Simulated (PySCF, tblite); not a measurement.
# C₄H₁₃PSi₂: infrared bands, NMR shifts, electronic excitations, core binding energies and K edges in gas and solvents, part 2 of 3

tblite 0.8.0 and PySCF 2.14.0. Atoms count from 0. The steps go on from the part before.

## (6) Ultraviolet spectrum: CAM-B3LYP/def2-SVPD

Job settings and geometry (Å):

```
{"job": {"kind": "uv", "xc": "CAM-B3LYP", "basis": "def2-SVPD", "ip": true, "dynamic": false}, "charge": 0, "multiplicity": 1}
C      2.098510    -1.416671    -1.069304
C      2.047668    -0.517232    -0.083311
C      1.085567    -0.533342     1.057214
Si    -0.232374     0.823256     0.891871
C      0.549654     2.530564     0.937178
P     -1.248099     0.558287    -1.121798
Si    -2.161476    -1.461625    -0.689379
H      1.434109    -2.286253    -1.086276
H      2.806377    -1.314607    -1.895000
H      2.739109     0.334457    -0.120355
H      1.601355    -0.358277     2.018580
H      0.581014    -1.510765     1.136670
H     -1.212603     0.685112     2.017721
H      1.257926     2.656795     0.104516
H     -0.217498     3.315352     0.849297
H      1.089600     2.688252     1.884603
H     -2.424974     1.270444    -0.726412
H     -3.296674    -1.687810    -1.634271
H     -2.663962    -1.610144     0.713394
H     -1.126865    -2.512120    -0.927700
```

Method: TDDFT CAM-B3LYP/def2-SVPD, vertical, gas phase, core orbitals frozen in the response.

The program printed:

```text
coarse grid: 17280 points
cycle   1  E = -1079.9204842522  dE =  2.519e-01  |g| = 3.647e-01  |ddm| = 6.220e+00
cycle   2  E = -1079.9395192317  dE = -1.903e-02  |g| = 2.842e-01  |ddm| = 1.080e+00
cycle   3  E = -1079.9618729033  dE = -2.235e-02  |g| = 3.185e-02  |ddm| = 5.245e-01
cycle   4  E = -1079.9622323137  dE = -3.594e-04  |g| = 1.090e-02  |ddm| = 9.916e-02
cycle   5  E = -1079.9622620105  dE = -2.970e-05  |g| = 4.288e-03  |ddm| = 2.452e-02
cycle   6  E = -1079.9622671702  dE = -5.160e-06  |g| = 1.162e-03  |ddm| = 9.112e-03
final grid: 150448 points
cycle   7  E = -1080.1070614580  dE = -2.540e-05  |g| = 3.335e-03  |ddm| = 7.922e-02
cycle   8  E = -1080.1070614668  dE = -8.825e-09  |g| = 3.451e-03  |ddm| = 1.366e-02
cycle   9  E = -1080.1070646246  dE = -3.158e-06  |g| = 4.042e-04  |ddm| = 5.303e-03
cycle  10  E = -1080.1070646617  dE = -3.708e-08  |g| = 1.641e-04  |ddm| = 8.065e-04
cycle  11  E = -1080.1070646692  dE = -7.490e-09  |g| = 1.861e-05  |ddm| = 3.823e-04
cycle  12  E = -1080.1070646693  dE = -1.451e-10  |g| = 5.750e-06  |ddm| = 6.143e-05
converged SCF energy = -1080.1070646693

Static polarisability (au): isotropic 131.946, principal 116.700 129.070 150.069

Singlet excitations
state   eV       nm        f      main configurations
  1   6.1794    200.6   0.01895   H->L+1 0.28, H->L 0.25, H->L+3 0.11
  2   6.3821    194.3   0.06601   H->L 0.56, H->L+1 0.10
  3   6.5301    189.9   0.06932   H->L+2 0.57, H-1->L 0.11
  4   6.6656    186.0   0.04857   H->L+3 0.40, H->L+1 0.26, H-1->L+3 0.10
  5   6.8508    181.0   0.12331   H-1->L 0.36, H->L+5 0.15, H-1->L+1 0.14
  6   6.9780    177.7   0.07908   H-1->L+2 0.29, H-1->L+1 0.11, H->L+3 0.10
  7   7.0652    175.5   0.01483   H->L+4 0.36, H-1->L 0.13
  8   7.2453    171.1   0.00457   H-1->L+1 0.26, H->L+6 0.13, H-1->L 0.11
  9   7.3281    169.2   0.03622   H->L+6 0.29, H-1->L+3 0.19, H-1->L+1 0.10
 10   7.4271    166.9   0.01130   H-1->L+3 0.30, H->L+7 0.10, H-1->L+2 0.08

Triplet excitations (Tamm-Dancoff, eV): 4.1949 5.5054 5.6047 6.2223
Vertical ionisation energy (delta-SCF) = 8.8225 eV
```

It took 11 min on 1 thread of Intel Xeon at 2.50GHz, shared host; peak memory 1.3 GiB.

Frontier orbitals and where they lie:

```
orbital      eV                        atoms
 HOMO−3  -10.55  P5 14 %, Si3 12 %, Si6 12 %
 HOMO−2   -9.47  P5 35 %, Si6 18 %, Si3 15 %
 HOMO−1   -8.68    P5 25 %, C0 20 %, C1 17 %
   HOMO   -8.22    P5 38 %, C0 15 %, C1 12 %
   LUMO    0.83   Si3 14 %, C0 12 %, C1 10 %
 LUMO+1    1.03   Si6 28 %, P5 15 %, H18 7 %
 LUMO+2    1.27   Si6 15 %, P5 14 %, C1 13 %
```

With each of the 10 states as a Gaussian band of 0.4 eV half-width at 1/e, the curve within the window shown has maxima at 182 nm (ε 13,000) L/(mol cm). Beyond the last state computed it falls off for lack of states. The curve at chosen wavelengths:

```
 nm  ε (L/mol/cm)
160          1024
162          1667
165          3020
167          4181
170          6264
172          7795
175         10027
177         11271
180         12485
182         12786
184         12693
187         11934
189         11116
192          9586
194          8450
197          6703
199          5579
201          4535
204          3178
206          2434
209          1563
211          1131
214           669
216           459
219           252
221           165
```

Ground-state properties from the same run:

```
           property  computed
  dipole moment (D)      1.31
polarisability (Å³)     19.55
 HOMO–LUMO gap (eV)      9.06
      −ε(HOMO) (eV)      8.22
```

## (7) Nuclear shieldings: KT3/pcSseg-1

The job, as its differences from that of step 6:

```diff
@@ -1,2 +1,2 @@
-{"job": {"kind": "uv", "xc": "CAM-B3LYP", "basis": "def2-SVPD", "ip": true, "dynamic": false}, "charge": 0, "multiplicity": 1}
+{"job": {"kind": "nmr", "xc": "KT3", "basis": "pcSseg-1", "pop": false}, "charge": 0, "multiplicity": 1}
 C      2.098510    -1.416671    -1.069304
```

Level: GIAO KT3/pcSseg-1 NMR shielding, non-relativistic, gas phase.

The program printed:

```text
coarse grid: 17280 points
cycle   1  E = -1090.1740865322  dE =  1.258e-01  |g| = 5.922e-01  |ddm| = 3.965e+00
cycle   2  E = -1090.0663975988  dE =  1.077e-01  |g| = 8.413e-01  |ddm| = 1.604e+00
cycle   3  E = -1090.2728123630  dE = -2.064e-01  |g| = 7.376e-02  |ddm| = 1.071e+00
cycle   4  E = -1090.2744208541  dE = -1.608e-03  |g| = 3.014e-02  |ddm| = 1.658e-01
cycle   5  E = -1090.2746335486  dE = -2.127e-04  |g| = 1.663e-02  |ddm| = 5.078e-02
cycle   6  E = -1090.2747077160  dE = -7.417e-05  |g| = 4.592e-03  |ddm| = 1.903e-02
cycle   7  E = -1090.2747141488  dE = -6.433e-06  |g| = 1.074e-03  |ddm| = 7.186e-03
final grid: 150448 points
cycle   8  E = -1090.3332807321  dE = -2.060e-04  |g| = 1.597e-02  |ddm| = 4.453e-02
cycle   9  E = -1090.3332733633  dE =  7.369e-06  |g| = 1.126e-02  |ddm| = 2.079e-02
cycle  10  E = -1090.3332923711  dE = -1.901e-05  |g| = 5.108e-03  |ddm| = 1.974e-02
cycle  11  E = -1090.3333004625  dE = -8.091e-06  |g| = 1.285e-03  |ddm| = 8.171e-03
cycle  12  E = -1090.3333009266  dE = -4.641e-07  |g| = 2.293e-04  |ddm| = 1.287e-03
cycle  13  E = -1090.3333009417  dE = -1.511e-08  |g| = 6.418e-05  |ddm| = 4.354e-04
cycle  14  E = -1090.3333009430  dE = -1.304e-09  |g| = 1.709e-05  |ddm| = 1.112e-04
cycle  15  E = -1090.3333009431  dE = -7.503e-11  |g| = 3.613e-06  |ddm| = 2.623e-05
converged SCF energy = -1090.3333009431

GIAO shielding tensors (ppm)
atom      isotropic    diamagn.    paramagn.     s11        s22        s33       span
  0 C       70.160     254.898    -184.737    -30.720     89.379    151.822    182.542
  1 C       53.760     257.970    -204.210    -54.111     59.237    156.154    210.265
  2 C      158.847     255.642     -96.795    144.583    154.492    177.466     32.883
  3 Si     371.913     885.246    -513.333    338.345    373.287    404.108     65.763
  4 C      183.607     253.927     -70.320    176.861    180.931    193.030     16.169
  5 P      625.265     972.337    -347.072    562.683    603.491    709.620    146.937
  6 Si     436.436     882.582    -446.146    400.927    432.666    475.716     74.789
  7 H       26.194      32.943      -6.749     22.501     25.776     30.305      7.804
  8 H       26.262      29.236      -2.974     23.152     25.349     30.286      7.135
  9 H       25.684      32.410      -6.727     22.986     25.251     28.814      5.827
 10 H       29.496      31.285      -1.789     25.769     27.346     35.372      9.603
 11 H       29.610      34.485      -4.876     26.800     28.688     33.341      6.540
 12 H       26.726      31.885      -5.159     23.579     25.189     31.409      7.830
 13 H       30.806      32.302      -1.496     26.624     29.481     36.314      9.690
 14 H       31.000      30.123       0.877     26.340     29.114     37.546     11.207
 15 H       31.001      29.945       1.056     26.482     27.971     38.552     12.070
 16 H       30.775      31.263      -0.488     24.933     27.975     39.415     14.482
 17 H       27.278      29.034      -1.756     23.695     24.627     33.513      9.818
 18 H       27.275      30.072      -2.797     23.780     25.593     32.451      8.671
 19 H       27.399      31.357      -3.958     23.500     26.735     31.963      8.463
```

Wall time 2.4 min (1 thread of Intel Xeon at 2.50GHz, shared host); peak memory 0.86 GiB.

This run: δ C1 128.5, C0 112.1, C2 23.5, C4 -1.3, H9 5.64, H7 5.13 ppm.

## (8) Core holes by ΔSCF: SCAN, X2C

The job, as its differences from that of step 7:

```diff
@@ -1,2 +1,2 @@
-{"job": {"kind": "nmr", "xc": "KT3", "basis": "pcSseg-1", "pop": false}, "charge": 0, "multiplicity": 1}
+{"job": {"kind": "xps"}, "charge": 0, "multiplicity": 1}
 C      2.098510    -1.416671    -1.069304
```

Method: delta-SCF UKS SCAN, pcX-2 on the ionised atom, pcseg-1 elsewhere, spin-free X2C.

The program printed:

```text
ground state, core basis on atom 0 (C), 206 functions
  cycle   1  E = -1082.25930402  |g| = 5.90e-01
  cycle   2  E = -1082.18278744  |g| = 7.66e-01
  cycle   3  E = -1082.35681349  |g| = 6.03e-02
  cycle   4  E = -1082.35795886  |g| = 2.81e-02
  cycle   5  E = -1082.35818347  |g| = 1.30e-02
  cycle   6  E = -1082.35822314  |g| = 5.46e-03
  cycle   7  E = -1082.35823042  |g| = 1.44e-03
  cycle   8  E = -1082.35822903  |g| = 3.79e-04
  E(ground) = -1082.45291025 Eh
hole in C 1s of atom 0
  cycle   1  E = -1071.12128853  |g| = 1.51e+00
  cycle   2  E = -1069.39197041  |g| = 2.03e+00
  cycle   3  E = -1071.40852998  |g| = 6.59e-01
  cycle   4  E = -1071.63625425  |g| = 3.75e-01
  cycle   5  E = -1071.69669538  |g| = 1.51e-01
  cycle   6  E = -1071.70695806  |g| = 3.95e-02
  cycle   7  E = -1071.70791160  |g| = 1.25e-02
  cycle   8  E = -1071.70802086  |g| = 4.67e-03
  cycle   9  E = -1071.70803899  |g| = 2.62e-03
  cycle  10  E = -1071.70804668  |g| = 1.40e-03
  cycle  11  E = -1071.70804936  |g| = 8.31e-04
  cycle  12  E = -1071.70804884  |g| = 1.87e-04
  E(ion) = -1071.80207466 Eh   <S^2> = 0.7831   hole on atom = 1.000   binding energy = 289.824 eV
ground state, core basis on atom 1 (C), 206 functions
  cycle   1  E = -1082.35850105  |g| = 6.30e-02
  cycle   2  E = -1082.35763343  |g| = 6.43e-02
  cycle   3  E = -1082.35834387  |g| = 3.87e-02
  cycle   4  E = -1082.35874208  |g| = 7.12e-03
  cycle   5  E = -1082.35875837  |g| = 6.40e-04
  cycle   6  E = -1082.35875744  |g| = 2.07e-04
  E(ground) = -1082.45329250 Eh
hole in C 1s of atom 1
  cycle   1  E = -1071.10102910  |g| = 1.51e+00
  cycle   2  E = -1069.03234256  |g| = 2.20e+00
  cycle   3  E = -1071.40505527  |g| = 6.16e-01
  cycle   4  E = -1071.59662364  |g| = 4.08e-01
  cycle   5  E = -1071.66556092  |g| = 1.79e-01
  cycle   6  E = -1071.68025379  |g| = 6.38e-02
  cycle   7  E = -1071.68291965  |g| = 1.50e-02
  cycle   8  E = -1071.68316058  |g| = 8.06e-03
  cycle   9  E = -1071.68328138  |g| = 5.41e-03
  cycle  10  E = -1071.68337727  |g| = 4.50e-03
  cycle  11  E = -1071.68344529  |g| = 3.42e-03
  cycle  12  E = -1071.68348885  |g| = 1.65e-03
  cycle  13  E = -1071.68349467  |g| = 7.32e-04
  cycle  14  E = -1071.68349377  |g| = 4.27e-04
  E(ion) = -1071.77701524 Eh   <S^2> = 0.8464   hole on atom = 1.000   binding energy = 290.516 eV
ground state, core basis on atom 2 (C), 206 functions
  cycle   1  E = -1082.35811098  |g| = 5.97e-02
  cycle   2  E = -1082.35784894  |g| = 3.83e-02
  cycle   3  E = -1082.35785432  |g| = 3.73e-02
  cycle   4  E = -1082.35822293  |g| = 9.29e-03
  cycle   5  E = -1082.35824550  |g| = 5.20e-04
  cycle   6  E = -1082.35824583  |g| = 1.71e-04
  E(ground) = -1082.45227473 Eh
hole in C 1s of atom 2
  cycle   1  E = -1071.10972243  |g| = 1.51e+00
  cycle   2  E = -1070.15266747  |g| = 1.97e+00
  cycle   3  E = -1071.57471853  |g| = 4.71e-01
  cycle   4  E = -1071.60723255  |g| = 3.82e-01
  cycle   5  E = -1071.69112874  |g| = 7.20e-02
  cycle   6  E = -1071.69330513  |g| = 2.52e-02
  cycle   7  E = -1071.69367415  |g| = 7.52e-03
  cycle   8  E = -1071.69371617  |g| = 3.43e-03
  cycle   9  E = -1071.69372642  |g| = 1.54e-03
  cycle  10  E = -1071.69373211  |g| = 1.17e-03
  cycle  11  E = -1071.69373780  |g| = 1.05e-03
  cycle  12  E = -1071.69374189  |g| = 9.69e-04
  cycle  13  E = -1071.69374961  |g| = 8.58e-04
  cycle  14  E = -1071.69376287  |g| = 8.94e-04
  cycle  15  E = -1071.69376330  |g| = 4.55e-04
  E(ion) = -1071.78666643 Eh   <S^2> = 0.7716   hole on atom = 1.000   binding energy = 290.226 eV
ground state, core basis on atom 3 (Si), 217 functions
  cycle   1  E = -1082.45337521  |g| = 2.87e-01
  cycle   2  E = -1082.45337545  |g| = 3.84e-02
  cycle   3  E = -1082.45320161  |g| = 3.80e-02
  cycle   4  E = -1082.45351507  |g| = 1.24e-02
  cycle   5  E = -1082.45355561  |g| = 3.66e-03
  cycle   6  E = -1082.45355946  |g| = 2.18e-04
  E(ground) = -1082.50625700 Eh
hole in Si 1s of atom 3
  cycle   1  E = -1013.52579712  |g| = 4.35e+00
  cycle   2  E = -1012.97698989  |g| = 2.42e+00
  cycle   3  E = -1013.41115641  |g| = 1.27e+00
  cycle   4  E = -1014.45696834  |g| = 4.73e-01
  cycle   5  E = -1014.54576803  |g| = 3.28e-01
  cycle   6  E = -1014.60389177  |g| = 8.07e-02
  cycle   7  E = -1014.60713995  |g| = 2.45e-02
  cycle   8  E = -1014.60753921  |g| = 8.22e-03
  cycle   9  E = -1014.60757945  |g| = 2.59e-03
  cycle  10  E = -1014.60758446  |g| = 7.42e-04
  cycle  11  E = -1014.60758661  |g| = 5.85e-04
  cycle  12  E = -1014.60758734  |g| = 5.36e-04
  cycle  13  E = -1014.60758820  |g| = 5.20e-04
  cycle  14  E = -1014.60758943  |g| = 5.19e-04
  cycle  15  E = -1014.60758881  |g| = 5.19e-04
  cycle  16  E = -1014.60758940  |g| = 5.19e-04
  cycle  17  E = -1014.60758563  |g| = 5.08e-04
  cycle  18  E = -1014.60755597  |g| = 1.16e-03
  cycle  19  E = -1014.60755896  |g| = 1.19e-03
  cycle  20  E = -1014.60758108  |g| = 7.49e-04
  cycle  21  E = -1014.60758800  |g| = 3.01e-03
  cycle  22  E = -1014.60759290  |g| = 2.82e-03
  cycle  23  E = -1014.60758819  |g| = 3.15e-03
  cycle  24  E = -1014.60758692  |g| = 3.22e-03
  cycle  25  E = -1014.60759636  |g| = 2.60e-03
  cycle  26  E = -1014.60759798  |g| = 2.51e-03
  cycle  27  E = -1014.60758846  |g| = 3.12e-03
  cycle  28  E = -1014.60760387  |g| = 1.26e-03
  cycle  29  E = -1014.60760586  |g| = 5.15e-04
  cycle  30  E = -1014.60760045  |g| = 6.83e-04
  cycle  31  E = -1014.60760416  |g| = 4.34e-04
  E(ion) = -1014.66803606 Eh   <S^2> = 0.7552   hole on atom = 1.000   binding energy = 1845.972 eV
hole in Si 2p of atom 3
  cycle   1  E = -1078.18472092  |g| = 1.24e+00
  cycle   2  E = -1077.59723600  |g| = 1.43e+00
  cycle   3  E = -1078.38847877  |g| = 4.44e-01
  cycle   4  E = -1078.50869481  |g| = 1.90e-01
  cycle   5  E = -1078.52331126  |g| = 1.18e-01
  cycle   6  E = -1078.53124758  |g| = 1.96e-02
  cycle   7  E = -1078.53146110  |g| = 7.28e-03
  cycle   8  E = -1078.53149854  |g| = 2.52e-03
  cycle   9  E = -1078.53150341  |g| = 6.67e-04
  cycle  10  E = -1078.53150356  |g| = 3.83e-04
  E(ion) = -1078.59588720 Eh   <S^2> = 0.7534   hole on atom = 1.002   binding energy = 106.407 eV
  2p3/2 = 106.182 eV   2p1/2 = 106.805 eV
ground state, core basis on atom 4 (C), 206 functions
  cycle   1  E = -1082.35731073  |g| = 5.98e-02
  cycle   2  E = -1082.35722703  |g| = 2.77e-02
  cycle   3  E = -1082.35727822  |g| = 2.43e-02
  cycle   4  E = -1082.35744277  |g| = 7.28e-03
  cycle   5  E = -1082.35745774  |g| = 9.41e-04
  cycle   6  E = -1082.35745646  |g| = 1.93e-04
  E(ground) = -1082.45143971 Eh
hole in C 1s of atom 4
  cycle   1  E = -1071.12138856  |g| = 1.51e+00
  cycle   2  E = -1070.31737043  |g| = 1.84e+00
  cycle   3  E = -1071.62602283  |g| = 3.66e-01
  cycle   4  E = -1071.66291792  |g| = 2.25e-01
  cycle   5  E = -1071.69276882  |g| = 8.55e-02
  cycle   6  E = -1071.69609093  |g| = 3.62e-02
  cycle   7  E = -1071.69680860  |g| = 6.78e-03
  cycle   8  E = -1071.69684317  |g| = 3.22e-03
  cycle   9  E = -1071.69685056  |g| = 1.29e-03
  cycle  10  E = -1071.69685225  |g| = 7.05e-04
  cycle  11  E = -1071.69685252  |g| = 2.35e-04
  E(ion) = -1071.78974666 Eh   <S^2> = 0.7677   hole on atom = 1.000   binding energy = 290.119 eV
ground state, core basis on atom 5 (P), 217 functions
  cycle   1  E = -1082.46988349  |g| = 3.40e-01
  cycle   2  E = -1082.46955446  |g| = 4.58e-02
  cycle   3  E = -1082.46868626  |g| = 6.98e-02
  cycle   4  E = -1082.47029781  |g| = 5.45e-03
  cycle   5  E = -1082.47030008  |g| = 4.87e-03
  cycle   6  E = -1082.47030657  |g| = 4.77e-04
  E(ground) = -1082.53487307 Eh
hole in P 1s of atom 5
  cycle   1  E = -1002.32380822  |g| = 4.72e+00
  cycle   2  E = -1000.78248043  |g| = 2.55e+00
  cycle   3  E = -994.53001573  |g| = 2.57e+00
  cycle   4  E = -1003.42789416  |g| = 3.40e-01
  cycle   5  E = -1003.41927709  |g| = 3.67e-01
  cycle   6  E = -1003.49044782  |g| = 8.81e-02
  cycle   7  E = -1003.49335810  |g| = 4.92e-02
  cycle   8  E = -1003.49476890  |g| = 7.33e-03
  cycle   9  E = -1003.49479884  |g| = 2.37e-03
  cycle  10  E = -1003.49480222  |g| = 9.01e-04
  cycle  11  E = -1003.49480342  |g| = 3.30e-04
  E(ion) = -1003.55988098 Eh   <S^2> = 0.7520   hole on atom = 1.000   binding energy = 2149.019 eV
hole in P 2p of atom 5
  cycle   1  E = -1077.06049447  |g| = 1.39e+00
  cycle   2  E = -1075.36486170  |g| = 1.75e+00
  cycle   3  E = -1077.10897631  |g| = 6.90e-01
  cycle   4  E = -1077.46147511  |g| = 1.17e-01
  cycle   5  E = -1077.46637212  |g| = 8.28e-02
  cycle   6  E = -1077.47002671  |g| = 2.38e-02
  cycle   7  E = -1077.47036442  |g| = 9.72e-03
  cycle   8  E = -1077.47040574  |g| = 5.35e-03
  cycle   9  E = -1077.47041997  |g| = 1.92e-03
  cycle  10  E = -1077.47042173  |g| = 5.45e-04
  cycle  11  E = -1077.47042245  |g| = 2.97e-04
  E(ion) = -1077.54558596 Eh   <S^2> = 0.7538   hole on atom = 1.002   binding energy = 135.765 eV
  2p3/2 = 135.521 eV   2p1/2 = 136.411 eV
ground state, core basis on atom 6 (Si), 217 functions
  cycle   1  E = -1082.44935326  |g| = 2.89e-01
  cycle   2  E = -1082.44895988  |g| = 5.66e-02
  cycle   3  E = -1082.44823255  |g| = 6.63e-02
  cycle   4  E = -1082.44991599  |g| = 9.62e-03
  cycle   5  E = -1082.44993482  |g| = 3.24e-03
  cycle   6  E = -1082.44993910  |g| = 5.80e-04
  cycle   7  E = -1082.44993907  |g| = 1.38e-04
  E(ground) = -1082.50270058 Eh
hole in Si 1s of atom 6
  cycle   1  E = -1013.51946259  |g| = 4.35e+00
  cycle   2  E = -1011.56103319  |g| = 2.60e+00
  cycle   3  E = -1005.51460745  |g| = 2.39e+00
  cycle   4  E = -1014.18841588  |g| = 6.99e-01
  cycle   5  E = -1014.50190634  |g| = 3.83e-01
  cycle   6  E = -1014.56868987  |g| = 1.77e-01
  cycle   7  E = -1014.58703900  |g| = 7.99e-02
  cycle   8  E = -1014.59065275  |g| = 2.66e-02
  cycle   9  E = -1014.59104479  |g| = 1.15e-02
  cycle  10  E = -1014.59112982  |g| = 4.53e-03
  cycle  11  E = -1014.59114318  |g| = 1.18e-03
  cycle  12  E = -1014.59114409  |g| = 3.71e-04
  E(ion) = -1014.65197093 Eh   <S^2> = 0.7527   hole on atom = 1.000   binding energy = 1846.312 eV
hole in Si 2p of atom 6
  cycle   1  E = -1078.17776791  |g| = 1.23e+00
  cycle   2  E = -1076.23183275  |g| = 1.71e+00
  cycle   3  E = -1078.16940844  |g| = 6.69e-01
  cycle   4  E = -1078.50460502  |g| = 1.08e-01
  cycle   5  E = -1078.51031820  |g| = 8.02e-02
  cycle   6  E = -1078.51394517  |g| = 2.87e-02
  cycle   7  E = -1078.51430785  |g| = 1.56e-02
  cycle   8  E = -1078.51443990  |g| = 4.44e-03
  cycle   9  E = -1078.51445232  |g| = 1.30e-03
  cycle  10  E = -1078.51445387  |g| = 5.94e-04
  cycle  11  E = -1078.51445553  |g| = 2.64e-04
  E(ion) = -1078.57910893 Eh   <S^2> = 0.7534   hole on atom = 1.002   binding energy = 106.766 eV
  2p3/2 = 106.550 eV   2p1/2 = 107.173 eV
```

Run time: 10 min. Hardware: 1 thread of Intel Xeon at 2.50GHz, shared host; peak memory 0.69 GiB.

Binding energies by hole, beside the orbital energy of the ground state; the difference holds orbital relaxation and, for a density functional, its self-interaction error:

```
       hole  stands for                   environment  ΔSCF (eV; 2p as the shell's mean)  −ε (eV)   ⟨S²⟩
  C1s on C0          C0          terminal =CH2 carbon                             289.82    273.4  0.783
  C1s on C1          C1                     alkene CH                             290.52    274.0  0.846
  C1s on C2          C2  allylic sp3 CH2 bonded to Si                             290.23    273.7  0.772
Si1s on Si3         Si3   silicon bonded to 2 C, P, H                            1845.97   1793.4  0.755
Si2p on Si3         Si3   silicon bonded to 2 C, P, H                             106.39     96.2  0.753
  C1s on C4          C4    methyl carbon bonded to Si                             290.12    273.4  0.768
  P1s on P5          P5  phosphorus bonded to 2 Si, H                            2149.02   2092.4  0.752
  P2p on P5          P5  phosphorus bonded to 2 Si, H                             135.82    125.4  0.754
Si1s on Si6         Si6      silicon bonded to P, 3 H                            1846.31   1793.5  0.753
Si2p on Si6         Si6      silicon bonded to P, 3 H                             106.76     96.3  0.753
```

With the spin-orbit splitting: Si3 2p3/2 106.18, 2p1/2 106.80 eV; P5 2p3/2 135.52, 2p1/2 136.41 eV; Si6 2p3/2 106.55, 2p1/2 107.17 eV. The table gives each 2p level as the mean over the whole 2p shell (two parts 2p3/2, one part 2p1/2), which differs a little from the single hole in the log.

(Part 2 of 3 ends here.)
